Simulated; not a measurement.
**C2H7BO (SMILES CCBO): RPA@PBE0/def2-SVP**

Aim: the electronic atomisation energy of C2H7BO at RPA@PBE0/def2-SVP, from 5 runs. 

The results are computed with an electronic-structure code.

62 further runs of the same task are left out: 62 set aside as unsound or not needed.

## Step 1: The molecule

The species is C2H7BO (11 atoms), meant as a singlet with charge 0. As SMILES, `CCBO`. The coordinates come from a PBE0-D4/def2-TZVP relaxation. This is one conformer, not always the lowest.

Bond lengths: C1–C2 1.528 Å, C2–B3 1.569 Å, B3–O4 1.355 Å, C1–H5 1.093 Å, C1–H6 1.092 Å, C1–H7 1.093 Å, C2–H8 1.098 Å, C2–H9 1.101 Å, B3–H10 1.202 Å, O4–H11 0.962 Å. Some angles: C1–C2–B3 114.3°, C2–B3–O4 123.5°, C1–C2–H8 110.4°, C1–C2–H9 108.7°, B3–C2–H8 111.8°, B3–C2–H9 105.8°, C2–C1–H5 111.4°, C2–C1–H6 111.9°, C2–C1–H7 111.0°, C2–B3–H10 121.4°.

## Step 2: A single-point energy at RPA@PBE0/def2-SVP

Contents of job.yaml:

```yaml
crystal:
  periodic: [false, false, false]
  atoms:
    - {symbol: C, position_ang: [-0.556200, 1.314000, 0.194100]}
    - {symbol: C, position_ang: [-0.148100, -0.126400, 0.498700]}
    - {symbol: B, position_ang: [0.844200, -0.749700, -0.545000]}
    - {symbol: O, position_ang: [0.775200, -2.034600, -0.968200]}
    - {symbol: H, position_ang: [-1.123600, 1.378600, -0.737900]}
    - {symbol: H, position_ang: [-1.178100, 1.737200, 0.986300]}
    - {symbol: H, position_ang: [0.322300, 1.954000, 0.082400]}
    - {symbol: H, position_ang: [-1.037300, -0.754700, 0.640300]}
    - {symbol: H, position_ang: [0.380300, -0.147700, 1.464300]}
    - {symbol: H, position_ang: [1.748300, -0.108300, -1.010000]}
    - {symbol: H, position_ang: [0.038500, -2.519500, -0.584400]}
basis:
  gaussian:
    orbitals: def2-SVP
hamiltonian:
  xc: {name: PBE0}
correlation:
  method: rpa
  frozen_orbitals: {B: 1, C: 1, H: 0, O: 1}
accuracy: high
```

On the command line:

```bash
dft run job.yaml --threads 1 --pin off --max-ram 3480MiB --events-out events.jsonl --progress --plain --runs-dir runs
```

Log:

```text
Warning: RAYON_NUM_THREADS=1 ignored (pool sized by the plan → 1); use --threads N
Functional definition: PBE0
  name "PBE0"
  parameter a = 0.25
  parameter kappa = 0.804
  parameter beta = 0.06672455060314922
  exchange = (1 - a)*pbe_x(kappa = kappa, mu = beta*pi^2/3) + a*exact_x
  correlation = pbe_c(beta = beta)
2238 factors; integrals over basis functions are off by at most 7.9e-9 eV
mean field evaluation 1: about -4896.2673 eV, gradient 5.7e1 eV
mean field evaluation 2: about -4896.2655 eV, gradient 5.7e1 eV
mean field evaluation 4: about -4903.2948 eV, gradient 8.4e0 eV
mean field evaluation 8: about -4903.4321 eV, gradient 4.0e-1 eV
mean field evaluation 16: about -4903.4325 eV, gradient 3.9e-5 eV
mean field -4903.43247659 eV, -180.1978198486 hartree, gradient 3.6e-8 eV, S^2 0.000000; 0 other end points of the search recorded, 0 dependent functions left out
4 core orbitals not correlated: weight in the atoms' cores, before any rotation towards them, 1.000 or more for the frozen orbitals, at most 0.000 for the correlated occupied ones
reference -4877.97902371 eV, -179.2624227085 hartree; 12, 12 occupied and 75, 75 virtual orbitals, 2238 factors
Total energy: -4900.99949327 eV, -180.1084093610 hartree
```

Run time: 14 s. Hardware: 1 thread of Arm Neoverse V1, shared host; peak memory 0.35 GiB.

## Step 3: The B atom, same level

Contents of input.yaml:

```yaml
crystal:
  periodic: [false, false, false]
  atoms:
    - {symbol: B, position_ang: [0.000000, 0.000000, 0.000000]}
basis:
  gaussian:
    orbitals: def2-SVP
magnetization:
  spin_polarized: true
  initial_magnetization: 1
hamiltonian:
  xc: {name: PBE0}
correlation:
  method: rpa
  frozen_orbitals: {B: 1}
accuracy: high
```

Run the same way, it converges to -24.58579 Eh (log not shown).

## Step 4: The C atom

Contents of input.yaml:

```yaml
basis:
  gaussian:
    orbitals: def2-SVP
crystal:
  periodic: [false, false, false]
  atoms:
    - symbol: C
      position_ang: [0.000000, 0.000000, 0.000000]
total_charge: 0
magnetization:
  spin_polarized: true
  initial_magnetization: 2
hamiltonian:
  xc: pbe0
correlation:
  method: rpa
  frozen_orbitals: {C: 1}
accuracy: high
```

Run the same way, it converges to -37.75267 Eh (log not shown).

## Step 5: The H atom at the same level

Contents of run.yaml:

```yaml
crystal:
  periodic: [false, false, false]
  atoms:
    - {symbol: H, position_ang: [0.000000, 0.000000, 0.000000]}
basis:
  gaussian: {orbitals: def2-SVP}
magnetization: {spin_polarized: true, initial_magnetization: 1}
hamiltonian: {xc: pbe0}
correlation: {method: rpa, frozen_orbitals: {H: 0}}
accuracy: high
```

Run the same way, it converges to -0.51113 Eh (log not shown).

## Step 6: The O atom, same level

Contents of molecule.yaml:

```yaml
crystal:
  periodic: [false, false, false]
  atoms:
    - {symbol: O, position_ang: [0.000000, 0.000000, 0.000000]}
basis:
  gaussian: {orbitals: def2-SVP}
magnetization: {spin_polarized: true, initial_magnetization: 2}
hamiltonian: {xc: {name: PBE0}}
correlation: {method: rpa, frozen_orbitals: {O: 1}}
accuracy: high
```

Run the same way, it converges to -74.88899 Eh (log not shown).

## Step 7: Results

At RPA@PBE0/def2-SVP, 4 core orbitals frozen:

| quantity | value |
| --- | --- |
| molecule: total energy | -180.10841 Eh |
| molecule: RPA correlation energy (valence) | -846.0 mEh |
| B atom: total energy | -24.58579 Eh |
| B atom: RPA correlation energy (valence) | -86.3 mEh |
| B atom: ⟨S²⟩ of the reference determinant | 0.752 |
| C atom: total energy | -37.75267 Eh |
| C atom: RPA correlation energy (valence) | -108.7 mEh |
| C atom: ⟨S²⟩ of the reference determinant | 2.002 |
| H atom: total energy | -0.51113 Eh |
| H atom: RPA correlation energy | -11.9 mEh |
| H atom: ⟨S²⟩ of the reference determinant | 0.750 |
| O atom: total energy | -74.88899 Eh |
| O atom: RPA correlation energy (valence) | -169.9 mEh |
| O atom: ⟨S²⟩ of the reference determinant | 2.002 |
| electronic atomisation energy | 42.188 eV |

**Reading.** Taking the molecule apart into free atoms costs 42.19 eV (973 kcal/mol), before zero-point energy and without spin-orbit coupling.
